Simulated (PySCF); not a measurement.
# C₅H₁₁BO₂: a tour of settings

Aim: see how C₅H₁₁BO₂ (`C=CCB(OC)OC`) answers to the choice of functional, basis, grid and SCF options.

Programs: PySCF 2.14.0, with density-fitted response routines of our own. Each step states its level of theory. These are calculated values for one molecule in the gas phase, unless marked as measured. Atoms are numbered from 0 throughout.

**1. The molecule as given**

19 atoms, charge 0, multiplicity 1; geometry from: GFN2-xTB.

Bonds of the start (Å): C0–C1 1.32, C1–C2 1.50, C2–B3 1.61, B3–O4 1.36, O4–C5 1.40, B3–O6 1.35, O6–C7 1.41, C0–H8 1.08, C0–H9 1.08, C1–H10 1.08, C2–H11 1.09, C2–H12 1.09, C5–H13 1.09, C5–H14 1.09, C5–H15 1.09, C7–H16 1.09, C7–H17 1.09, C7–H18 1.09.

**2. Shielding tensors: PBE0/pcSseg-1**

Job settings and geometry (Å):

```
{"job": {"kind": "nmr", "xc": "PBE0", "basis": "pcSseg-1"}, "charge": 0, "multiplicity": 1}
C     -2.863169    -0.090066    -0.641688
C     -1.936901    -0.728747     0.049807
C     -0.948410    -0.078358     0.964031
B      0.531250    -0.191427     0.332880
O      1.285365     0.857327    -0.096301
C      0.896886     2.206019    -0.035126
O      1.034898    -1.437205     0.218596
C      2.291458    -1.722097    -0.356539
H     -3.539165    -0.606612    -1.301785
H     -2.989825     0.978772    -0.572573
H     -1.829181    -1.800820    -0.042384
H     -1.240114     0.956239     1.145534
H     -0.961647    -0.606049     1.919178
H      0.730228     2.521418     0.998699
H     -0.015099     2.378415    -0.612281
H      1.709113     2.796904    -0.461456
H      2.930660    -0.838717    -0.366807
H      2.145636    -2.072010    -1.381544
H      2.758214    -2.513736     0.232297
```

Level: GIAO PBE0/pcSseg-1 NMR shielding, non-relativistic, gas phase.

Launch:

```console
> OMP_NUM_THREADS=1 python probes_run.py task.json out
```

The driver reads the jobs from task.json and runs them one after another.

Log:

```text
coarse grid: 15512 points
cycle   1  E = -371.8453765980  dE =  9.339e-01  |g| = 7.909e-01  |ddm| = 3.648e+00
cycle   2  E = -371.7498481366  dE =  9.553e-02  |g| = 1.091e+00  |ddm| = 1.323e+00
cycle   3  E = -371.9649975420  dE = -2.151e-01  |g| = 9.738e-02  |ddm| = 8.048e-01
cycle   4  E = -371.9667455654  dE = -1.748e-03  |g| = 3.280e-02  |ddm| = 8.440e-02
cycle   5  E = -371.9670027811  dE = -2.572e-04  |g| = 5.878e-03  |ddm| = 2.766e-02
cycle   6  E = -371.9670085122  dE = -5.731e-06  |g| = 2.895e-03  |ddm| = 5.857e-03
final grid: 148760 points
cycle   7  E = -372.0349938507  dE = -4.472e-05  |g| = 1.398e-02  |ddm| = 3.002e-02
cycle   8  E = -372.0349556306  dE =  3.822e-05  |g| = 2.017e-02  |ddm| = 1.980e-02
cycle   9  E = -372.0350323296  dE = -7.670e-05  |g| = 1.814e-03  |ddm| = 1.184e-02
cycle  10  E = -372.0350330494  dE = -7.197e-07  |g| = 2.438e-04  |ddm| = 1.286e-03
cycle  11  E = -372.0350330574  dE = -7.990e-09  |g| = 1.601e-04  |ddm| = 3.102e-04
cycle  12  E = -372.0350330625  dE = -5.143e-09  |g| = 2.712e-05  |ddm| = 1.306e-04
cycle  13  E = -372.0350330627  dE = -1.598e-10  |g| = 6.247e-06  |ddm| = 2.638e-05
converged SCF energy = -372.0350330627

GIAO shielding tensors (ppm)
atom      isotropic    diamagn.    paramagn.     s11        s22        s33       span
  0 C       69.586     254.779    -185.193    -40.029     93.482    155.305    195.334
  1 C       40.827     257.383    -216.555    -80.692     43.324    159.850    240.542
  2 C      161.607     254.942     -93.334    145.638    158.002    181.181     35.543
  3 B       73.953     198.105    -124.152     66.316     68.938     86.605     20.289
  4 O      236.174     397.040    -160.866     80.192    285.349    342.982    262.790
  5 C      131.919     244.794    -112.876    106.700    108.601    180.454     73.754
  6 O      232.514     397.790    -165.277    102.671    256.146    338.724    236.053
  7 C      134.374     243.097    -108.722    103.251    116.473    183.399     80.148
  8 H       26.668      29.469      -2.801     23.781     25.469     30.755      6.974
  9 H       26.542      32.477      -5.935     23.382     25.767     30.479      7.097
 10 H       25.455      32.623      -7.168     23.238     24.189     28.937      5.699
 11 H       29.918      35.090      -5.172     27.170     29.929     32.655      5.485
 12 H       30.016      32.203      -2.187     27.197     27.573     35.278      8.081
 13 H       27.835      30.063      -2.228     24.428     25.555     33.523      9.095
 14 H       27.736      31.491      -3.756     23.559     26.473     33.175      9.616
 15 H       27.741      28.488      -0.747     23.485     26.097     33.640     10.155
 16 H       27.252      29.714      -2.462     22.446     27.207     32.102      9.656
 17 H       28.156      29.222      -1.066     23.965     25.957     34.547     10.582
 18 H       28.093      27.819       0.274     23.830     26.082     34.368     10.538
```

Run time: 37 s. Hardware: 1 thread of Arm Neoverse V1, shared host; peak memory 0.85 GiB.

Shifts follow as δ = σ(reference) − σ, with reference shieldings (ppm) from runs at the same level and on the same kind of geometry: ¹H TMS 31.72, ¹³C TMS 186.9, ¹⁷O H2O 336.1, ¹¹B BF3·OEt2 100.1. The references are single molecules in the gas phase, so shifts against H2O, NH3, PH3, H3PO4 or CFCl3 are not on the usual liquid scales and can be off by tens of ppm. Atoms listed in one row are averaged.

| atoms | environment | σ (ppm) | δ (ppm) | δ scaled to CDCl3 |
| --- | --- | --- | --- | --- |
| C1 | alkene CH | 40.8 | 146.1 | 140.7 |
| C0 | terminal =CH2 carbon | 69.6 | 117.3 | 112.6 |
| C5, C7 | methyl carbon bonded to O | 133.1 | 53.8 | 50.6 |
| C2 | allylic sp3 CH2 bonded to B | 161.6 | 25.3 | 22.8 |
| H10 | hydrogen on an alkene CH | 25.45 | 6.26 | 6.01 |
| H9 | hydrogen on a terminal =CH2 carbon | 26.54 | 5.17 | 4.98 |
| H8 | hydrogen on a terminal =CH2 carbon | 26.67 | 5.05 | 4.87 |
| H13, H14, H15, H16, H17, H18 | hydrogen on a methyl carbon bonded to O | 27.80 | 3.91 | 3.80 |
| H11, H12 | hydrogen on an allylic sp3 CH2 bonded to B | 29.97 | 1.75 | 1.76 |
| B3 | boron bonded to C, 2 O | 74.0 | 26.1 | – |
| O4, O6 | oxygen bonded to C, B | 234.3 | 101.7 | – |

The scaled column applies a straight-line fit of computed shieldings to shifts measured in CDCl3 (root-mean-square error 0.16 ppm for H, 1.9 ppm for C).

The run also stored atomic charges by several schemes (e):

| atoms | Mulliken | IAO | Hirshfeld | ESP fit |
| --- | --- | --- | --- | --- |
| C0 | -0.17 | -0.35 | -0.12 | -0.58 |
| C1 | -0.27 | -0.11 | -0.03 | 0.10 |
| C2 | -0.40 | -0.43 | -0.15 | -0.48 |
| B3 | 0.66 | 0.50 | 0.25 | 0.69 |
| O4, O6 | -0.51 | -0.40 | -0.18 | -0.37 |
| C5, C7 | -0.02 | -0.20 | -0.03 | -0.20 |

Mayer bond orders: C0–C1 1.98, C1–C2 1.05, C2–B3 0.90, B3–O4 1.15, O4–C5 0.89, B3–O6 1.20, O6–C7 0.88.

Orbitals, density, ELF and potential are computed afterwards from the orbital file.

Frontier orbitals at PBE0/pcSseg-1, with the share of their density that lies nearest to each atom:

| orbital | energy (eV) | lies on |
| --- | --- | --- |
| HOMO | -6.97 | C0 37 %; C1 26 %; C2 7 % |
| LUMO | 0.59 | C0, C1 about 24 % each; B3 13 %; H8, H9, H10 about 7 % each |

ELF in a plane through or near 6 of the atoms.

Ten even steps from '0' (0.00) to '9' (1.00):
```
0000000000000000000000000000
0000000000000000000000000000
0000000000000000000000000000
0000000001331000000000000000
0000000003665430000000000000
0000000000255574200000000000
0000000001244354200000000000
0000000047877410000000000000
0000032016868410230038710000
0000499810252165320168720000
0000389951452186663456410000
0000037547677224712986420000
0001699737688202732776420000
0002999941587108998312100000
0000699610132009999200000000
0000000000000001672000000000
0000000000000000000000000000
0000000000000000000000000000
0000000000000000000000000000
0000000000000000000000000000
```
The map spans 11.8 Å across and 11.3 Å up, centred on the molecule. Atoms in the plane (x, y in Å): C1 (1.7, -1.1), B3 (-0.6, 0.0), O4 (-1.1, 1.1), O6 (-1.3, -1.2), H10 (1.4, -2.2), H18 (-3.2, -1.8).

On the surface of density 0.002 e/bohr³ the electrostatic potential runs from -1.21 V near O6 to 0.82 V near H15.

**3. Excited states and response: PBE0/def2-SVPD**

Same as in step 2 but for these lines:

```diff
@@ -1,2 +1,2 @@
-{"job": {"kind": "nmr", "xc": "PBE0", "basis": "pcSseg-1"}, "charge": 0, "multiplicity": 1}
+{"job": {"kind": "uv", "xc": "PBE0", "basis": "def2-SVPD", "nstates": 6, "ntriplets": 2}, "charge": 0, "multiplicity": 1}
 C     -2.863169    -0.090066    -0.641688
```

Method: TDDFT PBE0/def2-SVPD, vertical, gas phase, core orbitals frozen in the response.

Log:

```text
coarse grid: 15512 points
cycle   1  E = -371.6424120787  dE =  8.637e-01  |g| = 7.530e-01  |ddm| = 7.072e+00
cycle   2  E = -371.5367726809  dE =  1.056e-01  |g| = 1.071e+00  |ddm| = 2.239e+00
cycle   3  E = -371.7572891891  dE = -2.205e-01  |g| = 9.488e-02  |ddm| = 1.158e+00
cycle   4  E = -371.7589995257  dE = -1.710e-03  |g| = 3.364e-02  |ddm| = 1.868e-01
cycle   5  E = -371.7592849709  dE = -2.854e-04  |g| = 5.531e-03  |ddm| = 7.507e-02
cycle   6  E = -371.7592908847  dE = -5.914e-06  |g| = 2.395e-03  |ddm| = 1.413e-02
final grid: 148760 points
cycle   7  E = -371.8260855510  dE = -5.652e-05  |g| = 1.251e-02  |ddm| = 2.161e-01
cycle   8  E = -371.8260561296  dE =  2.942e-05  |g| = 1.780e-02  |ddm| = 4.226e-02
cycle   9  E = -371.8261182403  dE = -6.211e-05  |g| = 1.694e-03  |ddm| = 2.033e-02
cycle  10  E = -371.8261188754  dE = -6.351e-07  |g| = 2.436e-04  |ddm| = 2.273e-03
cycle  11  E = -371.8261188829  dE = -7.519e-09  |g| = 1.587e-04  |ddm| = 7.268e-04
cycle  12  E = -371.8261188877  dE = -4.739e-09  |g| = 3.139e-05  |ddm| = 2.278e-04
cycle  13  E = -371.8261188879  dE = -2.102e-10  |g| = 5.459e-06  |ddm| = 7.405e-05
converged SCF energy = -371.8261188879

Static polarisability (au): isotropic 83.112, principal 69.382 82.806 97.149

Singlet excitations
state   eV       nm        f      main configurations
  1   6.4883    191.1   0.02592   H->L 0.61, H->L+1 0.24
  2   6.7257    184.3   0.13094   H->L+1 0.62, H->L+3 0.15, H->L+2 0.10
  3   7.0887    174.9   0.07652   H->L+2 0.75, H->L 0.14
  4   7.2183    171.8   0.11291   H->L+3 0.73, H->L 0.12
  5   7.5314    164.6   0.00708   H->L+4 0.63, H->L+5 0.24
  6   7.5523    164.2   0.00075   H-1->L 0.53, H-1->L+1 0.42

Triplet excitations (Tamm-Dancoff, eV): 4.3786 6.3608
```

It took 61 s on 1 thread of Arm Neoverse V1, shared host; peak memory 0.98 GiB.

The orbitals next to the gap, with their largest atomic shares:

| orbital | eV | atoms |
| --- | --- | --- |
| HOMO−3 | -9.32 | O4 19 %, O6 14 %, C2 8 % |
| HOMO−2 | -8.85 | O4 22 %, O6 19 %, C2 9 % |
| HOMO−1 | -8.24 | O6 37 %, O4 28 %, C7 8 % |
| HOMO | -7.02 | C0 36 %, C1 29 %, C2 12 % |
| LUMO | 0.44 | B3 20 %, C0 20 %, C1 15 % |
| LUMO+1 | 0.47 | B3 23 %, C1 15 %, C0 13 % |
| LUMO+2 | 0.99 | H14 12 %, C5 12 %, C7 10 % |

With each of the 6 states as a Gaussian band of 0.4 eV half-width at 1/e, the curve within the window shown has maxima at 177 nm (ε 9,900) L/(mol cm). Beyond the last state computed it falls off for lack of states. The curve at chosen wavelengths:

(nm, ε (L/mol/cm)): (158, 622), (160, 1196), (162, 2082), (164, 3290), (166, 4742), (168, 6273), (170, 7681), (173, 9209), (175, 9742), (177, 9915), (179, 9795), (181, 9446), (183, 8906), (185, 8197), (187, 7342), (189, 6380), (191, 5365), (193, 4361), (195, 3425), (198, 2237), (200, 1618), (202, 1134), (204, 772), (206, 512), (208, 330), (210, 208)

Leading natural transition orbitals of singlet state 2: the hole lies on C0 32 %; C1 22 %; C2 11 %; the particle on B3 27 %; H13 11 %; O4, O6 about 7 % each.

Leading natural transition orbitals of singlet state 1: the hole lies on C0 36 %; C1 26 %; C2 8 %; the particle on H12, H14 about 12 % each; H9 9 %; B3 8 %.

Further results of this job:

| property | computed |
| --- | --- |
| dipole moment (D) | 1.48 |
| polarisability (Å³) | 12.32 |
| HOMO–LUMO gap (eV) | 7.46 |
| −ε(HOMO) (eV) | 7.02 |

**4. TDDFT and polarisability: PBE0/def2-SVPD**

Same as in step 3 but for these lines:

```diff
@@ -1,2 +1,2 @@
-{"job": {"kind": "uv", "xc": "PBE0", "basis": "def2-SVPD", "nstates": 6, "ntriplets": 2}, "charge": 0, "multiplicity": 1}
+{"job": {"kind": "uv", "xc": "PBE0", "basis": "def2-SVPD", "nstates": 12, "ntriplets": 0, "tda": false, "scf": {"aux": "def2-qzvpp-jkfit"}}, "charge": 0, "multiplicity": 1}
 C     -2.863169    -0.090066    -0.641688
```

With the program's defaults for keys left out, this is: TDDFT PBE0/def2-SVPD, vertical, gas phase, core orbitals frozen in the response.

Log:

```text
final grid: 148760 points
cycle   1  E = -371.7079278459  dE =  8.681e-01  |g| = 7.594e-01  |ddm| = 7.097e+00
cycle   2  E = -371.5978878680  dE =  1.100e-01  |g| = 1.085e+00  |ddm| = 2.227e+00
cycle   3  E = -371.8241370129  dE = -2.262e-01  |g| = 9.407e-02  |ddm| = 1.157e+00
cycle   4  E = -371.8258258979  dE = -1.689e-03  |g| = 3.378e-02  |ddm| = 1.869e-01
cycle   5  E = -371.8261151209  dE = -2.892e-04  |g| = 5.584e-03  |ddm| = 7.562e-02
cycle   6  E = -371.8261210137  dE = -5.893e-06  |g| = 2.526e-03  |ddm| = 1.401e-02
cycle   7  E = -371.8261222166  dE = -1.203e-06  |g| = 5.112e-04  |ddm| = 2.866e-03
cycle   8  E = -371.8261222669  dE = -5.029e-08  |g| = 1.178e-04  |ddm| = 1.125e-03
cycle   9  E = -371.8261222701  dE = -3.148e-09  |g| = 3.709e-05  |ddm| = 2.615e-04
cycle  10  E = -371.8261222704  dE = -3.184e-10  |g| = 1.173e-05  |ddm| = 8.525e-05
converged SCF energy = -371.8261222704

Static polarisability (au): isotropic 83.113, principal 69.383 82.807 97.149

Singlet excitations
state   eV       nm        f      main configurations
  1   6.4883    191.1   0.02592   H->L 0.61, H->L+1 0.24
  2   6.7257    184.3   0.13095   H->L+1 0.62, H->L+3 0.15, H->L+2 0.10
  3   7.0887    174.9   0.07653   H->L+2 0.75, H->L 0.14
  4   7.2183    171.8   0.11290   H->L+3 0.73, H->L 0.12
  5   7.5314    164.6   0.00708   H->L+4 0.63, H->L+5 0.24
  6   7.5523    164.2   0.00075   H-1->L 0.53, H-1->L+1 0.42
  7   7.7368    160.3   0.05781   H-1->L+1 0.54, H-1->L 0.43
  8   7.7967    159.0   0.02794   H->L+5 0.64, H->L+4 0.21
  9   8.0451    154.1   0.00589   H-2->L 0.41, H-2->L+1 0.16, H-5->L 0.08
 10   8.0792    153.5   0.00338   H->L+7 0.63, H->L+6 0.16
 11   8.1707    151.7   0.03815   H-1->L+2 0.77
 12   8.1901    151.4   0.00090   H->L+6 0.55
```

Run time: 62 s. Hardware: 1 thread of Arm Neoverse V1, shared host; peak memory 0.98 GiB.

In short: HOMO -7.02 eV, LUMO 0.44 eV; lowest singlet 6.49 eV.

**5. TDDFT and polarisability: BHandHLYP/def2-SVPD**

Same as in step 4 but for these lines:

```diff
@@ -1,2 +1,2 @@
-{"job": {"kind": "uv", "xc": "PBE0", "basis": "def2-SVPD", "nstates": 12, "ntriplets": 0, "tda": false, "scf": {"aux": "def2-qzvpp-jkfit"}}, "charge": 0, "multiplicity": 1}
+{"job": {"kind": "uv", "xc": "BHandHLYP", "basis": "def2-SVPD", "nstates": 6, "ntriplets": 5, "tda": false, "scf": {"conv": 1e-07}}, "charge": 0, "multiplicity": 1}
 C     -2.863169    -0.090066    -0.641688
```

With the program's defaults for keys left out, this is: TDDFT BHandHLYP/def2-SVPD, vertical, gas phase, core orbitals frozen in the response.

Log:

```text
final grid: 148760 points
cycle   1  E = -371.9431556871  dE =  1.075e+00  |g| = 7.225e-01  |ddm| = 7.013e+00
cycle   2  E = -371.9413314807  dE =  1.824e-03  |g| = 7.736e-01  |ddm| = 1.860e+00
cycle   3  E = -372.0502162812  dE = -1.089e-01  |g| = 6.201e-02  |ddm| = 8.263e-01
cycle   4  E = -372.0509261367  dE = -7.099e-04  |g| = 2.591e-02  |ddm| = 1.372e-01
cycle   5  E = -372.0511015173  dE = -1.754e-04  |g| = 3.823e-03  |ddm| = 6.157e-02
cycle   6  E = -372.0511053795  dE = -3.862e-06  |g| = 9.840e-04  |ddm| = 8.617e-03
cycle   7  E = -372.0511055785  dE = -1.990e-07  |g| = 4.956e-04  |ddm| = 2.415e-03
cycle   8  E = -372.0511056379  dE = -5.942e-08  |g| = 8.527e-05  |ddm| = 1.003e-03
converged SCF energy = -372.0511056379

Static polarisability (au): isotropic 80.554, principal 67.826 79.776 94.061

Singlet excitations
state   eV       nm        f      main configurations
  1   6.8489    181.0   0.04830   H->L 0.60, H->L+2 0.22, H->L+3 0.12
  2   7.1760    172.8   0.30868   H->L+2 0.67, H->L 0.12
  3   7.4834    165.7   0.05757   H->L+1 0.46, H->L+3 0.27, H->L 0.11
  4   7.5921    163.3   0.01978   H->L+3 0.45, H->L+1 0.22, H->L+5 0.12
  5   7.8951    157.0   0.01245   H->L+5 0.37, H->L+7 0.32, H->L+4 0.14
  6   8.2150    150.9   0.01969   H->L+4 0.32, H->L+6 0.26, H->L+5 0.15

Triplet excitations (Tamm-Dancoff, eV): 4.3323 6.7099 7.2269 7.4782 7.6811
```

Run time: 57 s. Hardware: 1 thread of Arm Neoverse V1, shared host; peak memory 1 GiB.

This run: HOMO -8.03 eV, LUMO 0.88 eV; lowest singlet 6.85 eV.

(Part 1 of 2 ends here.)
